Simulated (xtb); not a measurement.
# C4H8Se (SMILES CC1([SeH])CC1): GFN2-xTB

Aim: the energy change on altering one bond length of C4H8Se at GFN2-xTB, from 2 runs. 

The results are computed with xtb 6.7.1.

9 further runs of the same task are left out: 9 set aside as unsound or not needed.

## Step 1: Starting point

C4H8Se: 13 atoms, total charge 0, spin state singlet. As SMILES, `CC1([SeH])CC1`. Geometry: a GFN2-xTB relaxation, a rough one for these elements and not checked as a minimum. This is one conformer, not always the lowest.

Bond lengths: C1–C2 1.507 Å, C2–Se3 1.972 Å, C2–C4 1.497 Å, C2–C5 1.497 Å, C4–C5 1.499 Å, C1–H6 1.090 Å, C1–H7 1.089 Å, C1–H8 1.088 Å, Se3–H9 1.449 Å, C4–H10 1.080 Å, C4–H11 1.081 Å, C5–H12 1.080 Å, C5–H13 1.080 Å. Some angles: C1–C2–Se3 113.3°, C1–C2–C4 120.3°, C1–C2–C5 120.6°, Se3–C2–C4 115.7°, Se3–C2–C5 117.0°, C4–C2–C5 60.1°, C2–C4–C5 60.0°, C2–C5–C4 59.9°, C2–C1–H6 110.6°, C2–C1–H7 110.4°.

## Step 2: Energy and gradient at GFN2-xTB

.CHRG

```
0
```

.UHF

```
0
```

coord

```
$coord
     -2.708809016084      0.581260858674      0.154050473679  c
     -0.053384763021     -0.437093652626      0.283307740604  c
      0.452116975317     -2.894663580441      3.037678053552  se
      1.396809962278     -0.941820603252     -2.092096895312  c
      2.151339809319      1.200259548056     -0.398977876692  c
     -3.191407273790      1.569096293061      1.895886631792  h
     -4.054142838727     -0.953499110702     -0.113383567478  h
     -2.890317210354      1.895981118098     -1.416841059199  h
      0.128671451826     -1.049572786878      5.033852450778  h
      0.492330347249     -0.519863656885     -3.872540158151  h
      2.626246881699     -2.571917255616     -2.166514310100  h
      3.886713104085      1.010927887630      0.659023088702  h
      1.763851467464      3.110886043620     -1.003444572176  h
$end
```

Launch:

```bash
xtb coord --grad --gfn 2 > out.txt 2> xtb.err
```

What it wrote:

```text
* xtb version 6.7.1
[...]
          :  # basis functions                  34          :
[...]
          :  # electrons                        30          :
[...]
          :  Hamiltonian                  GFN2-xTB          :
[...]
          :  net charge                          0          :
          :  unpaired electrons                  0          :
[...]
   *** convergence criteria satisfied after 11 iterations ***
[...]
         ::                     SUMMARY                     ::
         :::::::::::::::::::::::::::::::::::::::::::::::::::::
         :: total energy             -15.783612646654 Eh    ::
         :: gradient norm              0.000432304787 Eh/a0 ::
         :: HOMO-LUMO gap              3.920121512722 eV    ::
         ::.................................................::
         :: SCC energy               -15.983054068295 Eh    ::
         :: -> isotropic ES            0.004178104786 Eh    ::
         :: -> anisotropic ES          0.002249459081 Eh    ::
         :: -> anisotropic XC          0.009261532943 Eh    ::
         :: -> dispersion             -0.008099644410 Eh    ::
         :: repulsion energy           0.199441421641 Eh    ::
         :: add. restraining           0.000000000000 Eh    ::
         :: total charge               0.000000000000 e     ::
         :::::::::::::::::::::::::::::::::::::::::::::::::::::
[...]
        15        2.0000           -0.3685194             -10.0279 (HOMO)
        16                         -0.2244576              -6.1078 (LUMO)
[...]
     #   Z          covCN         q      C6AA      α(0)
     1   6 c        3.778    -0.103    22.492     6.757
     2   6 c        3.895     0.059    19.539     6.284
     3  34 se       1.949    -0.274   245.111    27.280
     4   6 c        3.825    -0.063    21.697     6.628
     5   6 c        3.821    -0.069    21.803     6.645
     6   1 h        0.925     0.045     2.377     2.411
     7   1 h        0.925     0.051     2.302     2.373
     8   1 h        0.925     0.045     2.384     2.414
     9   1 h        0.924     0.138     1.475     1.899
    10   1 h        0.926     0.037     2.487     2.466
    11   1 h        0.926     0.047     2.358     2.401
    12   1 h        0.926     0.048     2.340     2.392
    13   1 h        0.926     0.038     2.473     2.459
[...]
     #   Z sym  total        # sym  WBO       # sym  WBO       # sym  WBO
 ---------------------------------------------------------------------------
     1   6 c    3.995 --     2 c    1.012     7 h    0.980     6 h    0.979
                             8 h    0.977
     2   6 c    3.926 --     1 c    1.012     4 c    0.969     3 se   0.967
                             5 c    0.964
     3  34 se   2.060 --     2 c    0.967     9 h    0.964
     4   6 c    3.948 --     5 c    0.980    10 h    0.977    11 h    0.972
                             2 c    0.969
     5   6 c    3.946 --     4 c    0.980    13 h    0.976    12 h    0.975
                             2 c    0.964
     6   1 h    0.998 --     1 c    0.979
     7   1 h    0.997 --     1 c    0.980
     8   1 h    0.998 --     1 c    0.977
     9   1 h    0.981 --     3 se   0.964
[...]
molecular dipole:
                 x           y           z       tot (Debye)
 q only:       -0.154       0.675      -0.212
   full:       -0.180       0.818      -0.423       2.385
molecular quadrupole (traceless):
[...]
          | TOTAL ENERGY              -15.783612646654 Eh   |
          | GRADIENT NORM               0.000432304787 Eh/α |
          | HOMO-LUMO GAP               3.920121512722 eV   |
           -------------------------------------------------
[...]
```

Standard error:

```text
normal termination of xtb
```

It took 0.029 s on 1 thread of Intel Xeon 6975P-C (Granite Rapids), shared host.

## Step 3: The distorted shape, same level

mol.xyz

```xyz
13

C     -1.47357000     0.50268800    -0.13714000
C     -0.06838000    -0.03620200    -0.06874000
Se     0.23925000    -1.53179000     1.60747000
C      0.69903000    -0.30329200    -1.32575000
C      1.09831000     0.83024800    -0.42979000
H     -1.72895000     1.02542800     0.78460000
H     -2.18549000    -0.30947200    -0.27866000
H     -1.56962000     1.19840800    -0.96842000
H      0.06809000    -0.55541000     2.66380000
H      0.22040000    -0.08000200    -2.26792000
H      1.34962000    -1.16590200    -1.36513000
H      2.01663000     0.73005800     0.13008000
H      0.89326000     1.84130800    -0.74966000
```

Launch:

```bash
xtb mol.xyz --gfn 2 --uhf 0 --grad -P 1 > mol.out
```

What it wrote (excerpt; [...] marks lines left out):

```text
* xtb version 6.7.1
[...]
          :  # basis functions                  34          :
[...]
          :  # electrons                        30          :
[...]
          :  Hamiltonian                  GFN2-xTB          :
[...]
          :  net charge                          0          :
          :  unpaired electrons                  0          :
[...]
   *** convergence criteria satisfied after 10 iterations ***
[...]
         ::                     SUMMARY                     ::
         :::::::::::::::::::::::::::::::::::::::::::::::::::::
         :: total energy             -15.768920262999 Eh    ::
         :: gradient norm              0.046817186513 Eh/a0 ::
         :: HOMO-LUMO gap              2.651244210764 eV    ::
         ::.................................................::
         :: SCC energy               -15.964607349206 Eh    ::
         :: -> isotropic ES            0.005226801945 Eh    ::
         :: -> anisotropic ES          0.002189731946 Eh    ::
         :: -> anisotropic XC          0.009017923687 Eh    ::
         :: -> dispersion             -0.007799570167 Eh    ::
         :: repulsion energy           0.195687086207 Eh    ::
         :: add. restraining           0.000000000000 Eh    ::
         :: total charge               0.000000000000 e     ::
         :::::::::::::::::::::::::::::::::::::::::::::::::::::
[...]
        15        2.0000           -0.3674336              -9.9984 (HOMO)
        16                         -0.2700022              -7.3471 (LUMO)
[...]
molecular dipole:
                 x           y           z       tot (Debye)
 q only:       -0.191       0.871      -0.410
   full:       -0.178       0.843      -0.378       2.391
molecular quadrupole (traceless):
[...]
          | TOTAL ENERGY              -15.768920262999 Eh   |
          | GRADIENT NORM               0.046817186513 Eh/α |
          | HOMO-LUMO GAP               2.651244210764 eV   |
           -------------------------------------------------
[...]
```

Standard error:

```text
normal termination of xtb
```

Wall time 0.029 s (1 thread of Intel Xeon 6975P-C (Granite Rapids), shared host).

## Step 4: Outcome

Level: GFN2-xTB.

| quantity | value |
| --- | --- |
| first shape: total energy | -15.78361 Eh |
| first shape: dipole moment | 2.38 D |
| first shape: HOMO energy | -10.03 eV |
| first shape: LUMO energy | -6.11 eV |
| first shape: HOMO–LUMO gap | 3.92 eV |
| first shape: dispersion energy | -21.27 kJ/mol |
| first shape: largest force on an atom | 0.015 eV/Å |
| first shape: mean polarisability (D4 model) | 72.4 bohr³ |
| distorted shape: total energy | -15.76892 Eh |
| distorted shape: dipole moment | 2.39 D |
| distorted shape: HOMO energy | -10.00 eV |
| distorted shape: LUMO energy | -7.35 eV |
| distorted shape: HOMO–LUMO gap | 2.65 eV |
| distorted shape: dispersion energy | -20.48 kJ/mol |
| distorted shape: largest force on an atom | 2.092 eV/Å |
| distorted shape: mean polarisability (D4 model) | 72.3 bohr³ |
| energy change with the C2–Se3 bond stretched from 1.972 to 2.267 Å | 0.400 eV |

In words: With the C2–Se3 bond stretched from 1.972 to 2.267 Å the energy rises by 0.40 eV (38.6 kJ/mol). Mulliken charges (distorted shape) run from -0.31 on Se3 to +0.14 on H9.
